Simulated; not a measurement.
# W4SeS7: levels at named points, part 4 of 4

Aim: the gap, band edges and levels at named points of W4SeS7.

DFT PBE+D3(BJ), scalar-relativistic, plane waves, PAW.

### Step 5. Band edges over the whole zone

File input.yaml:

```yaml
crystal:
  lattice:
    - [3.1693909702, 0.0, 0.0]
    - [-3.1693909702, 5.4866256004, -0.0007240786]
    - [0.0, -0.001667315, 12.2424299981]
  atoms:
    - { symbol: W, position: [0.3336030608, 0.3336030608, 0.2484425587] }
    - { symbol: W, position: [0.3332731014, 0.8332731014, 0.2482178564] }
    - { symbol: W, position: [0.6641515255, 0.1641515255, 0.7541636779] }
    - { symbol: W, position: [0.6689272075, 0.6689272075, 0.7540316739] }
    - { symbol: Se, position: [0.3331933499, 0.3331933499, 0.6124058542] }
    - { symbol: S, position: [0.3331407795, 0.8331407795, 0.6258617979] }
    - { symbol: S, position: [0.6669286236, 0.1669286236, 0.1201242584] }
    - { symbol: S, position: [0.6665260446, 0.6665260446, 0.1200529922] }
    - { symbol: S, position: [0.3336972779, 0.3336972779, 0.8807814113] }
    - { symbol: S, position: [0.3327844802, 0.8327844802, 0.8828804861] }
    - { symbol: S, position: [0.6662217469, 0.1662217469, 0.3763879289] }
    - { symbol: S, position: [0.6675528022, 0.6675528022, 0.376649504] }
basis:
  ecutwfc: 420
kpoints:
  mp_grid: { grid: [10, 10, 4] }
  band_path: { path: [VBM, CBM], npoints: 2 }
hamiltonian:
  xc: pbe
  dispersion: d3bj
scf:
  occupations: { method: gaussian, width: 0.02 }
output:
  forces: true
  stress: true
  eigenvalues: true
```

On the command line:

```console
dft run input.yaml --threads 4 --pin off --max-ram 10240MiB --backend cpu --events-out ev --progress --plain --runs-dir out
```

The log of the run, cut to the lines that bear on the results:

```text
Warning: RAYON_NUM_THREADS=4 ignored (pool sized by the plan → 4); use --threads N
[...]
Pseudopotentials: kind: paw
Pseudopotential: W, paw, valence charge 14, recommended cutoff 420 eV (normal), W.paw
Pseudopotential: Se, paw, valence charge 16, recommended cutoff 420 eV (normal), Se.paw
Pseudopotential: S, paw, valence charge 6, recommended cutoff 420 eV (normal), S.paw
Functional definition: PBE
[...]
Crystal: 12 atoms, lattice volume = 212.887 Å³
[...]
  atom   5  Se     0.00000000    -0.00013354    -0.00105780
  atom   6  S      0.00000000     0.00004816     0.00017515
  atom   7  S      0.00000000     0.00004083     0.00003167
  atom   8  S      0.00000000     0.00006392     0.00002616
[...]
--- Stress (GPa, compression-positive) ---
        0.000601       0.000000       0.000000
        0.000000      -0.003048       0.000195
        0.000000       0.000195       0.002279
  P = ⅓ Tr σ = -0.0001 GPa (-0.001 kbar)
--- Band table (eV; the first three rows and the last of 132) ---
[...]
```

It took 2.2 min on 4 threads of Arm Neoverse V2, shared host; peak memory 1.5 GiB.

### Step 6. The run at PBE+D3(BJ)

input.yaml, as its differences from that of step 5:

```diff
@@ -22,3 +22,3 @@
   mp_grid: { grid: [10, 10, 4] }
-  band_path: { path: [VBM, CBM], npoints: 2 }
+  band_path: { path: [[0.0, 0.0, 0.0], [0.179688, 0.320312, 0.0]], npoints: 1 }
 hamiltonian:
@@ -28,2 +28,3 @@
   occupations: { method: gaussian, width: 0.02 }
+  n_extra_bands: 9
 output:
```

On the command line:

```console
dft run input.yaml --threads 4 --pin off --max-ram 10240MiB --backend cpu --events-out ev --progress --plain --runs-dir out
```

The log of the run, cut to the lines that bear on the results:

```text
Warning: RAYON_NUM_THREADS=4 ignored (pool sized by the plan → 4); use --threads N
scf.n_extra_bands = 9 over 57 filled bands (N_el = 114.0): the run solves 66 bands
[...]
[... 4 set-up lines as earlier in the session ...]
[...]
  atom   5  Se     0.00000000    -0.00013261    -0.00105350
  atom   6  S      0.00000000     0.00004725     0.00018042
  atom   7  S      0.00000000     0.00004259     0.00004160
  atom   8  S      0.00000000     0.00006208     0.00003418
[...]
--- Stress (GPa, compression-positive) ---
        0.000499       0.000000       0.000000
        0.000000      -0.003150       0.000195
        0.000000       0.000195       0.002230
  P = ⅓ Tr σ = -0.0001 GPa (-0.001 kbar)
--- Band table (eV; the first three rows and the last of 132) ---
[...]
```

Run time: 49 s. Hardware: 4 threads of Arm Neoverse V2, shared host; peak memory 1.5 GiB.

Levels at named points, in eV from the top of the last band filled by count:

| point | band 55 | band 56 | band 57 | band 58 | band 59 | band 60 |
| --- | --- | --- | --- | --- | --- | --- |
| Γ | -1.38 | -1.21 | 0.00 | 2.15 | 2.16 | 2.16 |
| bottom* | -1.63 | -1.43 | -1.34 | 0.85 | 0.90 | 1.78 |

* Points where the relaxation's level has its edges, typed into the path; another level's edges can lie beside them.

### Step 7. The ladder

| level | k mesh | gap (eV) | least direct gap (eV) | top at | bottom at | CPU time (s) |
| --- | --- | --- | --- | --- | --- | --- |
| PBE+D3(BJ) | 10×10×4 | 0.85 | 1.47 | Γ | (0.18, 0.32, 0.00) | 200 |

Gaps are by band count over the mesh and the named points; a gap of 0 means that the bands overlap or touch.

### Step 8. Outcome

The summary covers parts 1 to 4. Changes of volume or cell count from the first structure of part 1.

| quantity | value |
| --- | --- |
| relaxed cell | a = 5.487 Å, b = 3.169 Å, c = 12.242 Å, α = 90.00°, β = 90.02°, γ = 90.00° |
| space group (0.01 Å) | Pm (No. 6) |
| volume | 17.74 Å³/atom |
| gap, PBE+D3(BJ) | 0.85 eV, indirect |

In words: Relaxation lowered the volume by 4.7 %. The shape changed too: the edges of the input's cell moved by -1.0, -1.0, -2.7 %. At PBE+D3(BJ) the gap is 0.85 eV, from Γ to (0.18, 0.32, 0.00). Spin-orbit coupling is left out, which matters for the bands of W.

These are semilocal Kohn-Sham gaps, which aren't the measured quantity. Such gaps usually fall short of the measured ones.
